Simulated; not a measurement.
# ZnCSb2: the cell at several levels of theory, part 2 of 2

The system is ZnCSb2 as one 4-atom ordering (R3m) on the zincblende lattice, a generated structure that needn't be the ground state.

Plane waves. The steps go on from the part before.

**3. Relaxation with r2SCAN**

The cell of step 2 is the starting point.

Contents of input.yaml:

```yaml
crystal:
  lattice:
    - [1.971250266, 1.1381018717, 6.7597693279]
    - [-1.971250266, 1.1381018717, 6.7597693279]
    - [0.0, -2.2762037434, 6.7597693279]
  atoms:
    - { symbol: Zn, position: [0.9964582204, -0.0035417796, -0.0035417796] }
    - { symbol: C, position: [0.497612846, 0.497612846, 0.497612846] }
    - { symbol: Sb, position: [0.389381253, 0.389381253, 0.389381253] }
    - { symbol: Sb, position: [0.8665476806, 0.8665476806, 0.8665476806] }
kpoints:
  mp_grid: { grid: [8, 8, 8] }
hamiltonian:
  xc: r2scan
scf:
  occupations: { method: fermi_dirac, width: 0.02 }
relax:
  f_tol: 0.005
  cell: {}
```

Launch:

```bash
$ dft run input.yaml --threads 2 --pin off --max-ram 2211MiB --backend cpu --events-out ev --progress --plain --runs-dir out
```

The log of the run:

```text
Warning: RAYON_NUM_THREADS=2 ignored (pool sized by the plan → 2); use --threads N
basis.fft_grid_basis auto: the FFT boxes are laid along the combinations [[1, 0, -1], [0, 1, -1], [0, 0, 1]] of the cell's own vectors, 3.943, 3.943 and 7.133 Å long. The dense box has 30×30×54 points. Along the cell's own vectors, as sized, it would have 54×54×54, 3.24 times as many. Of the 6 symmetry operations that the crystal satisfies within crystal.symmetry.tolerance (time reversal apart; of a slab, those that keep its plane) the dense box along the cell's own vectors carries 6, and the one as laid loses 4 of those. basis.fft_grid_basis: typed keeps the cell's own vectors: state it where this run's energies or levels are differenced outside the engine with another run's, or held beside a run that keeps those vectors.
Engine: dft, aarch64-unknown-linux-gnu
Pseudopotentials: kind: paw
Pseudopotential: Zn, paw, valence charge 12, recommended cutoff 500 eV (meta_gga), Zn.paw
Pseudopotential: C, paw, valence charge 4, recommended cutoff 500 eV (meta_gga), C.paw
Pseudopotential: Sb, paw, valence charge 15, recommended cutoff 500 eV (meta_gga), Sb.paw
Functional definition: r2SCAN
  parameter k0 = 0.174
  parameter k1 = 0.065
  parameter a1 = 4.9479
  exchange = r2scan_x(k0 = k0, k1 = k1, a1 = a1)
  correlation = r2scan_c
Crystal: 4 atoms, lattice volume = 90.993 Å³
Basis set: ecut = 500 eV, 2299 PW (Γ), FFT grids on a1−a3, a2−a3, a3, exchange–correlation on 120×120×216 points (64 copies of the dense FFT grid, shifted against one another)
Bands: 28, of which v1, the nominal top of the filled ones, is band 23 counted from 1 (22 counted from 0)
Symmetry: 6 space group operations
Space group: R3m (ITA 160), of the structure as read, at distance tolerance 4.5e-5 Å
k-points: 65 of 512 (time reversal used)
Non-local potential: Zn, projectors of the file, l = 0: 2, l = 1: 2, l = 2: 3, l = 3: 1
Non-local potential: C, projectors of the file, l = 0: 2, l = 1: 2, l = 2: 1
Non-local potential: Sb, projectors of the file, l = 0: 2, l = 1: 2, l = 2: 2, l = 3: 2
PAW form: soft (Blöchl's): semilocal exchange-correlation on the pseudo side does not see the compensation charge
PAW frozen core: Zn, regenerated for the run's functional (the file was generated under x = pbe(κ = 0.804, μ = 0.2195149727645171), c = pbe(β = 0.06672455060314922))
PAW frozen core: C, regenerated for the run's functional (the file was generated under x = pbe(κ = 0.804, μ = 0.2195149727645171), c = pbe(β = 0.06672455060314922))
PAW frozen core: Sb, regenerated for the run's functional (the file was generated under x = pbe(κ = 0.804, μ = 0.2195149727645171), c = pbe(β = 0.06672455060314922))
PAW one-centre angular grid: Zn, 590 points (default); XC on 261 of its mesh's 2673 points in the sphere
PAW one-centre angular grid: C, 302 points (default); XC on 239 of its mesh's 2573 points in the sphere
PAW one-centre angular grid: Sb, 590 points (default); XC on 160 Gauss nodes
Initial density: superposition of atomic densities (neutral atoms: chi_scale 0, normalization atom), corrected by the library's trained network
Initial wavefunctions: pseudopotential atomic-orbital guess
Functional: x = r2scan, c = r2scan; τ floored in thin density (d = 2e-4 eV/Å³)
SCF iter   1: F=—  HF=-16572.340743 eV  |F-HF|=—  |Δ(HF+E_count)|=         —  Δρ=1.05e-2  dr2=9.79e-2  dr2_τ=2.39e-2  ethr=1.77e-3  ⟨swp⟩=6.8  Hψ=8747  notcnv=0
preconditioner: auto → LDOS  [insulator: Δε(μ)=0.067 eV  Ē_g=9.647 eV  σ=0.020 eV  W_gap=0.51  n_scr=28 (ndim 8)  ℏωp=19.8 eV  f_vac=0.022  D(μ)=1.77/eV (n_scr^D=10)  ε∞_Penn≈5.2  β→1.0]
SCF iter   2: F=—  HF=-16572.388285 eV  |F-HF|=—  |Δ(HF+E_count)|=   4.75e-2  Δρ=1.27e-2  dr2=1.11e-1  dr2_τ=2.31e-3  ethr=2.13e-4  ⟨swp⟩=3.0  Hψ=3666  notcnv=0  defer=29
SCF iter   3: F=—  HF=-16572.344917 eV  |F-HF|=—  |Δ(HF+E_count)|=   4.34e-2  Δρ=2.04e-3  dr2=4.97e-3  dr2_τ=6.97e-5  ethr=2.13e-4  ⟨swp⟩=2.1  Hψ=3318  notcnv=0  defer=29
SCF iter   4: F=—  HF=-16572.343644 eV  |F-HF|=—  |Δ(HF+E_count)|=   1.27e-3  Δρ=5.86e-4  dr2=4.91e-4  dr2_τ=2.02e-5  ethr=1.08e-5  ⟨swp⟩=3.0  Hψ=3569  notcnv=0  defer=29
SCF iter   5: F=—  HF=-16572.343587 eV  |F-HF|=—  |Δ(HF+E_count)|=   5.64e-5  Δρ=1.35e-4  dr2=1.71e-5  dr2_τ=8.33e-7  ethr=1.07e-6  ⟨swp⟩=3.0  Hψ=3353  notcnv=0  defer=29
SCF iter   6: F=—  HF=-16572.343595 eV  |F-HF|=—  |Δ(HF+E_count)|=   7.79e-6  Δρ=5.55e-5  dr2=3.19e-6  dr2_τ=1.03e-7  ethr=3.73e-8  ⟨swp⟩=2.0  Hψ=2966  notcnv=0  defer=29
SCF iter   7: F=—  HF=-16572.343597 eV  |F-HF|=—  |Δ(HF+E_count)|=   1.52e-6  Δρ=1.05e-5  dr2=1.67e-7  dr2_τ=5.06e-9  ethr=6.94e-9  ⟨swp⟩=2.0  Hψ=2635  notcnv=0  defer=29
SCF iter   8: F=-16572.343597 eV  HF=-16572.343597 eV  |F-HF|=6.43e-9  |Δ(HF+E_count)|=   6.84e-8  Δρ=4.08e-6  dr2=1.56e-8  dr2_τ=9.01e-10  ethr=2.17e-10  ⟨swp⟩=5.0  Hψ=6131  notcnv=0
SCF 1 converged in 8 iterations: F = -16572.343597 eV  dr2 = 1.56e-8
relax step   1: F+E_penalty+E_count = -16572.34359674 eV  Δ(F+E_penalty+E_count) = +0.000e0 eV  max|allowed force component| = 1.563e-1 eV/Å  Δτ_max = 0.0000 Å  P = -1.862 GPa  Ω = 90.993 Å³  (8 SCF iters, dr2 threshold 1.00e-7 eV, accepted)
Crystal: 4 atoms, lattice volume = 87.938 Å³
Basis set: ecut = 500 eV, 2221 PW (Γ), FFT grids on a1−a3, a2−a3, a3, exchange–correlation on 120×120×216 points (64 copies of the dense FFT grid, shifted against one another)
Initial density: handed on by an earlier stage of this run
Initial wavefunctions: those handed on with the density
iter 1 solved again at ethr=6.28e-5 eV; its pass at ethr=3.10e-3 eV (dr2=2.89e-2 eV) is discarded
SCF iter   1: F=—  HF=-16572.334943 eV  |F-HF|=—  |Δ(HF+E_count)|=         —  Δρ=3.27e-3  dr2=2.92e-2  dr2_τ=2.69e-2  ethr=6.28e-5  ⟨swp⟩=1.8  Hψ=9842  notcnv=0
preconditioner: auto → LDOS  [metal: Δε(μ)=0.019 eV  Ē_g=9.698 eV  σ=0.020 eV  W_gap=0.22  n_scr=28 (ndim 8)  ℏωp=20.2 eV  f_vac=0.015  D(μ)=1.88/eV (n_scr^D=16)  β→1.0]
SCF iter   2: F=—  HF=-16572.365070 eV  |F-HF|=—  |Δ(HF+E_count)|=   3.01e-2  Δρ=2.56e-3  dr2=3.96e-3  dr2_τ=1.12e-4  ethr=6.28e-5  ⟨swp⟩=3.0  Hψ=3201  notcnv=0
SCF iter   3: F=—  HF=-16572.365686 eV  |F-HF|=—  |Δ(HF+E_count)|=   6.16e-4  Δρ=2.64e-3  dr2=3.67e-3  dr2_τ=3.23e-5  ethr=8.60e-6  ⟨swp⟩=2.3  Hψ=3337  notcnv=0
SCF iter   4: F=—  HF=-16572.364068 eV  |F-HF|=—  |Δ(HF+E_count)|=   1.62e-3  Δρ=9.15e-4  dr2=5.37e-4  dr2_τ=3.07e-6  ethr=7.97e-6  ⟨swp⟩=2.0  Hψ=3311  notcnv=0  defer=28
SCF iter   5: F=—  HF=-16572.363839 eV  |F-HF|=—  |Δ(HF+E_count)|=   2.29e-4  Δρ=2.37e-4  dr2=3.31e-5  dr2_τ=4.48e-7  ethr=1.17e-6  ⟨swp⟩=2.0  Hψ=2946  notcnv=0  defer=28
SCF iter   6: F=—  HF=-16572.363827 eV  |F-HF|=—  |Δ(HF+E_count)|=   1.17e-5  Δρ=3.75e-5  dr2=1.43e-6  dr2_τ=3.50e-8  ethr=7.19e-8  ⟨swp⟩=2.0  Hψ=2483  notcnv=0  defer=28
SCF iter   7: F=-16572.363827 eV  HF=-16572.363827 eV  |F-HF|=4.95e-8  |Δ(HF+E_count)|=   4.98e-8  Δρ=9.26e-6  dr2=7.02e-8  dr2_τ=6.33e-9  ethr=8.70e-10  ⟨swp⟩=5.0  Hψ=6928  notcnv=0
SCF 2 converged in 7 iterations: F = -16572.363827 eV  dr2 = 7.02e-8
relax step   2: F+E_penalty+E_count = -16572.36382707 eV  Δ(F+E_penalty+E_count) = -2.023e-2 eV  max|allowed force component| = 8.728e-2 eV/Å  Δτ_max = 0.0238 Å  P = +0.391 GPa  Ω = 87.938 Å³  energy of the carried Pulay correction = +3.608e-4 eV  (7 SCF iters, dr2 threshold 4.00e-7 eV, accepted)
Crystal: 4 atoms, lattice volume = 88.413 Å³
Basis set: ecut = 500 eV, 2233 PW (Γ), FFT grids on a1−a3, a2−a3, a3, exchange–correlation on 120×120×216 points (64 copies of the dense FFT grid, shifted against one another)
iter 1 solved again at ethr=1.80e-6 eV; its pass at ethr=3.10e-3 eV (dr2=8.28e-4 eV) is discarded
SCF iter   1: F=—  HF=-16572.359028 eV  |F-HF|=—  |Δ(HF+E_count)|=         —  Δρ=8.87e-4  dr2=7.86e-4  dr2_τ=5.21e-3  ethr=1.80e-6  ⟨swp⟩=3.5  Hψ=10708  notcnv=0
preconditioner: auto → LDOS  [metal: Δε(μ)=0.038 eV  Ē_g=9.648 eV  σ=0.020 eV  W_gap=0.43  n_scr=28 (ndim 8)  ℏωp=20.1 eV  f_vac=0.021  D(μ)=1.61/eV (n_scr^D=2)  β→1.0]
SCF iter   2: F=—  HF=-16572.365702 eV  |F-HF|=—  |Δ(HF+E_count)|=   6.67e-3  Δρ=5.62e-4  dr2=5.64e-4  dr2_τ=1.07e-5  ethr=1.71e-6  ⟨swp⟩=2.1  Hψ=3657  notcnv=0
SCF iter   3: F=—  HF=-16572.365617 eV  |F-HF|=—  |Δ(HF+E_count)|=   8.54e-5  Δρ=2.02e-4  dr2=4.34e-5  dr2_τ=1.33e-6  ethr=1.23e-6  ⟨swp⟩=2.0  Hψ=3184  notcnv=0
SCF iter   4: F=—  HF=-16572.365626 eV  |F-HF|=—  |Δ(HF+E_count)|=   9.42e-6  Δρ=1.38e-4  dr2=1.93e-5  dr2_τ=3.06e-7  ethr=9.44e-8  ⟨swp⟩=2.0  Hψ=3307  notcnv=0
SCF iter   5: F=—  HF=-16572.365624 eV  |F-HF|=—  |Δ(HF+E_count)|=   2.38e-6  Δρ=8.43e-5  dr2=3.84e-6  dr2_τ=4.26e-8  ethr=4.19e-8  ⟨swp⟩=2.0  Hψ=3184  notcnv=0
SCF iter   6: F=-16572.365622 eV  HF=-16572.365622 eV  |F-HF|=5.53e-8  |Δ(HF+E_count)|=   1.83e-6  Δρ=9.81e-6  dr2=1.37e-7  dr2_τ=6.33e-9  ethr=8.70e-10  ⟨swp⟩=4.0  Hψ=8039  notcnv=0
SCF 3 converged in 6 iterations: F = -16572.365622 eV  dr2 = 1.37e-7
relax step   3: F+E_penalty+E_count = -16572.36562215 eV  Δ(F+E_penalty+E_count) = -1.795e-3 eV  max|allowed force component| = 8.634e-2 eV/Å  Δτ_max = 0.0139 Å  P = +0.125 GPa  Ω = 88.413 Å³  energy of the carried Pulay correction = +3.039e-4 eV  (6 SCF iters, dr2 threshold 4.00e-7 eV, accepted)
Crystal: 4 atoms, lattice volume = 88.606 Å³
iter 1 solved again at ethr=5.76e-7 eV; its pass at ethr=3.10e-3 eV (dr2=2.65e-4 eV) is discarded
SCF iter   1: F=—  HF=-16572.365311 eV  |F-HF|=—  |Δ(HF+E_count)|=         —  Δρ=4.32e-4  dr2=2.74e-4  dr2_τ=1.03e-3  ethr=5.76e-7  ⟨swp⟩=2.0  Hψ=9497  notcnv=0
preconditioner: auto → LDOS  [metal: Δε(μ)=0.028 eV  Ē_g=9.638 eV  σ=0.020 eV  W_gap=0.33  n_scr=28 (ndim 8)  ℏωp=20.1 eV  f_vac=0.021  D(μ)=1.62/eV (n_scr^D=2)  β→1.0]
SCF iter   2: F=—  HF=-16572.366231 eV  |F-HF|=—  |Δ(HF+E_count)|=   9.20e-4  Δρ=1.82e-4  dr2=4.46e-5  dr2_τ=1.86e-6  ethr=5.76e-7  ⟨swp⟩=2.0  Hψ=2690  notcnv=0
SCF iter   3: F=—  HF=-16572.366223 eV  |F-HF|=—  |Δ(HF+E_count)|=   8.25e-6  Δρ=6.52e-5  dr2=2.43e-6  dr2_τ=4.14e-7  ethr=9.69e-8  ⟨swp⟩=2.0  Hψ=3183  notcnv=0
SCF iter   4: F=—  HF=-16572.366223 eV  |F-HF|=—  |Δ(HF+E_count)|=   5.33e-7  Δρ=6.57e-5  dr2=2.39e-6  dr2_τ=1.53e-8  ethr=8.70e-10  ⟨swp⟩=5.9  Hψ=7841  notcnv=0
SCF iter   5: F=-16572.366222 eV  HF=-16572.366222 eV  |F-HF|=2.86e-7  |Δ(HF+E_count)|=   9.52e-7  Δρ=1.73e-5  dr2=2.04e-7  dr2_τ=4.49e-9  ethr=8.70e-10  ⟨swp⟩=4.0  Hψ=7517  notcnv=0
SCF 4 converged in 5 iterations: F = -16572.366222 eV  dr2 = 2.04e-7
relax step   4: F+E_penalty+E_count = -16572.36622180 eV  Δ(F+E_penalty+E_count) = -5.996e-4 eV  max|allowed force component| = 1.277e-2 eV/Å  Δτ_max = 0.0071 Å  P = -0.033 GPa  Ω = 88.606 Å³  energy of the carried Pulay correction = +2.809e-4 eV  (5 SCF iters, dr2 threshold 4.00e-7 eV, accepted)
Crystal: 4 atoms, lattice volume = 88.574 Å³
iter 1 solved again at ethr=1.48e-8 eV; its pass at ethr=3.10e-3 eV (dr2=6.80e-6 eV) is discarded
SCF iter   1: F=—  HF=-16572.366227 eV  |F-HF|=—  |Δ(HF+E_count)|=         —  Δρ=5.94e-5  dr2=7.06e-6  dr2_τ=1.34e-5  ethr=1.48e-8  ⟨swp⟩=2.0  Hψ=8904  notcnv=0
preconditioner: auto → LDOS  [metal: Δε(μ)=0.027 eV  Ē_g=9.640 eV  σ=0.020 eV  W_gap=0.32  n_scr=28 (ndim 8)  ℏωp=20.1 eV  f_vac=0.021  D(μ)=1.59/eV (n_scr^D=2)  β→1.0]
SCF iter   2: F=—  HF=-16572.366240 eV  |F-HF|=—  |Δ(HF+E_count)|=   1.29e-5  Δρ=3.83e-5  dr2=2.28e-6  dr2_τ=7.36e-8  ethr=1.48e-8  ⟨swp⟩=2.0  Hψ=2660  notcnv=0
SCF iter   3: F=—  HF=-16572.366240 eV  |F-HF|=—  |Δ(HF+E_count)|=   4.82e-7  Δρ=1.86e-5  dr2=3.17e-7  dr2_τ=5.84e-9  ethr=4.96e-9  ⟨swp⟩=2.0  Hψ=2537  notcnv=0
SCF iter   4: F=—  HF=-16572.366240 eV  |F-HF|=—  |Δ(HF+E_count)|=   2.90e-8  Δρ=1.21e-5  dr2=8.59e-8  dr2_τ=1.41e-9  ethr=6.89e-10  ⟨swp⟩=2.3  Hψ=2838  notcnv=0
SCF iter   5: F=-16572.366240 eV  HF=-16572.366240 eV  |F-HF|=6.58e-9  |Δ(HF+E_count)|=   3.64e-8  Δρ=2.60e-6  dr2=8.85e-9  dr2_τ=2.91e-10  ethr=2.21e-11  ⟨swp⟩=4.0  Hψ=8060  notcnv=0
SCF 5 converged in 5 iterations: F = -16572.366240 eV  dr2 = 8.85e-9
relax step   5: F+E_penalty+E_count = -16572.36623964 eV  Δ(F+E_penalty+E_count) = -1.784e-5 eV  max|allowed force component| = 3.558e-3 eV/Å  Δτ_max = 0.0010 Å  P = +0.001 GPa  Ω = 88.574 Å³  energy of the carried Pulay correction = +2.847e-4 eV  (5 SCF iters, dr2 threshold 1.02e-8 eV, accepted)
Initial wavefunctions: pseudopotential atomic-orbital guess (no wavefunctions were taken with the density)
iter 1 solved again at ethr=4.52e-7 eV; its pass at ethr=3.10e-3 eV (dr2=2.08e-4 eV) is discarded
SCF iter   1: F=—  HF=-16572.365972 eV  |F-HF|=—  |Δ(HF+E_count)|=         —  Δρ=2.27e-5  dr2=1.17e-7  dr2_τ=1.71e-7  ethr=4.52e-7  ⟨swp⟩=3.0  Hψ=12799  notcnv=0
eigensolver tolerance schedule: the retry pair's looser diagonalisation over-reported the residual by 1770.05 of it (diagonalisation noise at 0.35 of the residual, at the tolerance the schedule requests for it); recorded, not acted on — ethr = c·dr2/N_el stays at c = 1.0e-1
SCF iter   2: F=—  HF=-16572.365974 eV  |F-HF|=—  |Δ(HF+E_count)|=   1.90e-6  Δρ=1.83e-5  dr2=2.12e-7  dr2_τ=2.05e-9  ethr=2.55e-10  ⟨swp⟩=3.0  Hψ=3926  notcnv=0
SCF iter   3: F=—  HF=-16572.365973 eV  |F-HF|=—  |Δ(HF+E_count)|=   3.05e-8  Δρ=1.67e-5  dr2=1.47e-7  dr2_τ=1.14e-9  ethr=2.55e-10  ⟨swp⟩=2.0  Hψ=2601  notcnv=0
SCF iter   4: F=—  HF=-16572.365973 eV  |F-HF|=—  |Δ(HF+E_count)|=   6.29e-8  Δρ=6.34e-6  dr2=2.39e-8  dr2_τ=9.22e-11  ethr=2.55e-10  ⟨swp⟩=2.0  Hψ=2199  notcnv=0
SCF iter   5: F=—  HF=-16572.365973 eV  |F-HF|=—  |Δ(HF+E_count)|=   9.79e-9  Δρ=1.53e-6  dr2=1.14e-9  dr2_τ=5.83e-12  ethr=5.19e-11  ⟨swp⟩=2.0  Hψ=2454  notcnv=0
SCF iter   6: F=-16572.365973 eV  HF=-16572.365973 eV  |F-HF|=2.18e-11  |Δ(HF+E_count)|=  5.20e-10  Δρ=2.07e-7  dr2=2.05e-11  dr2_τ=2.44e-13  ethr=1.00e-12  ⟨swp⟩=4.0  Hψ=7671  notcnv=0
SCF 6 converged in 6 iterations: F = -16572.365973 eV  dr2 = 2.05e-11
relax step   6: F+E_penalty+E_count = -16572.36597342 eV  Δ(F+E_penalty+E_count) = +2.662e-4 eV  max|allowed force component| = 3.559e-3 eV/Å  Δτ_max = 0.0000 Å  P = -0.002 GPa  Ω = 88.574 Å³  stress off target by 1.43e-2 GPa  SCF on the basis re-selected at this cell (its energy is not comparable with the rows above)  (6 SCF iters)
basis re-selected at this cell: Δ(F+E_penalty+E_count) = +2.662e-4 eV, ΔP = -0.002 GPa vs the last step (what re-selecting the basis moved, of the pressure what is left beyond the Pulay correction that the steps carried, after the strain that the cell walked since its last selection, with what the two solves' SCF thresholds leave and, on support functions, any second-order correction that the steps lacked; it is no measure of the basis error at this ecutwfc). This SCF's stress stands 1.43e-2 GPa from its target on what of the cell is left free (relax.cell.stress_tol is 5.00e-2 GPa) and its largest allowed force component is 3.56e-3 eV/Å (relax.f_tol is 5.00e-3 eV/Å): within both
SCF converged after 6 iterations
Free energy (F): -16572.365973 eV
Harris-Foulkes:  -16572.365973 eV  (|F-HF|=2.18e-11)
Internal energy: -16572.363812 eV  (E = F + TS)
E sigma→0 (E₀):  -16572.364893 eV
Entropy (-TS):   -0.002162 eV (-0.540 meV/atom)
Fermi energy:    9.185010 eV
--- Per-component energies (eV) ---
  E_band       = -355.793595
  E_kinetic    = 625.359842
  E_local      = -5293.554024  (includes V_loc(G=0)·N_el)
  E_nonlocal   = 1368.054160
  E_hartree    = 2335.849992
  E_xc         = -424.519707
  E_vxc        = -322.547296  (∫ρ·V_xc dr)
  E_paw        = -11151.188986  (= ΣΔE_a)
  E_vpaw       = -1425.130633  (= ΣTr[D̂ρ^β])
  E_aug_tail   = -0.000047  (compensation charges beyond the density's cutoff)
  E_vtau       = 20.324676  (kinetic-family band-sum trace: ∫τ·v_τ [+ j·A + Jᵃ·Aᵃ] dr)
  E_ewald      = -4033.169723
  E_core_change = 0.804681  (= ΣΔE_core)
  E_smearing   = -0.002162  (= −TS)
  E_closure    = 0.000000  (closes the sum)
  Σ components = -16572.365973   (vs F -16572.365973, Δ=0.00e0)
--- Forces (eV/Å), atoms counted from 1 ---
  atom   1  Zn     0.00000000     0.00000000     0.00009805
  atom   2  C      0.00000000    -0.00000000    -0.00355972
  atom   3  Sb    -0.00000000    -0.00000000     0.00331437
  atom   4  Sb    -0.00000000    -0.00000000     0.00014642
  max |Σ_I F_I| component: 8.84e-7 eV/Å
--- Stress (GPa, compression-positive) ---
        0.004608       0.000000       0.000000
        0.000000       0.004608      -0.000000
        0.000000      -0.000000      -0.014290
  P = ⅓ Tr σ = -0.0017 GPa (-0.017 kbar)
--- Relaxed structure (5 steps of the walk, 5 accepted, 1 SCFs on fresh bases) ---
  F+E_penalty+E_count = -16572.36597342 eV   max|allowed force component| = 3.559e-3 eV/Å   (the final SCF, on the basis selected at the relaxed cell)
  cell:  # Å, volume = 88.5742 Å³
    - [1.9621308804577378, 1.132836792017552, 6.641418546620048]
    - [-1.9621308804577378, 1.132836792017552, 6.641418546620048]
    - [-4.4173375868422186e-33, -2.2656735840351048, 6.641418546620048]
  atoms:
    - { symbol: Zn, position: [0.9977129338643613, -0.0022870661356385047, -0.002287066135638449] }
    - { symbol: C, position: [0.4971966259629803, 0.4971966259629803, 0.49719662596298025] }
    - { symbol: Sb, position: [0.3876961051078957, 0.3876961051078957, 0.3876961051078957] }
    - { symbol: Sb, position: [0.867394335064762, 0.867394335064762, 0.867394335064762] }
```

It took 2 min on 2 threads of Arm Neoverse V1, shared host; peak memory 0.62 GiB.

Step by step:

```
step  energy change (meV/atom)  largest force (eV/Å)  pressure (GPa)  volume (Å³/atom)
   1                       0.0                0.1563           -1.86            22.748
   2                      -5.1                0.0873            0.39            21.985
   3                      -5.5                0.0863            0.12            22.103
   4                      -5.7                0.0128           -0.03            22.152
   5                      -5.7                0.0036            0.00            22.144
   6                      -5.6                0.0036            0.00            22.144
```

Step 6 solves the same cell on a plane-wave basis chosen anew, so the energy can jump there without a move.

The table lists every geometry solved, with passes on a fresh basis, whose energies don't compare exactly with the rows above.

|  | before | after | change |
| --- | --- | --- | --- |
| a (Å) | 3.943 | 3.924 | -0.46 % |
| c (Å) | 20.279 | 19.924 | -1.75 % |
| volume (Å³/atom) | 22.748 | 22.144 | -2.66 % |
| shortest distance (Å) | 2.195 | 2.182 | -0.60 % |
| space group | R3m | R3m | same |

**4. The cells side by side**

This closing draws on all 2 parts.

```
 level  a (Å)   c (Å)  volume (Å³/atom)  space group  SCF geometries
   PBE  3.943  20.279            22.748          R3m              10
r2SCAN  3.924  19.924            22.144          R3m               6
```

**Reading.** From the start to the first minimum the volume moved by +15.4 %. r2SCAN gives the smallest cell and PBE the largest; they differ by 2.7 % in volume, a mean of 0.9 % in length.
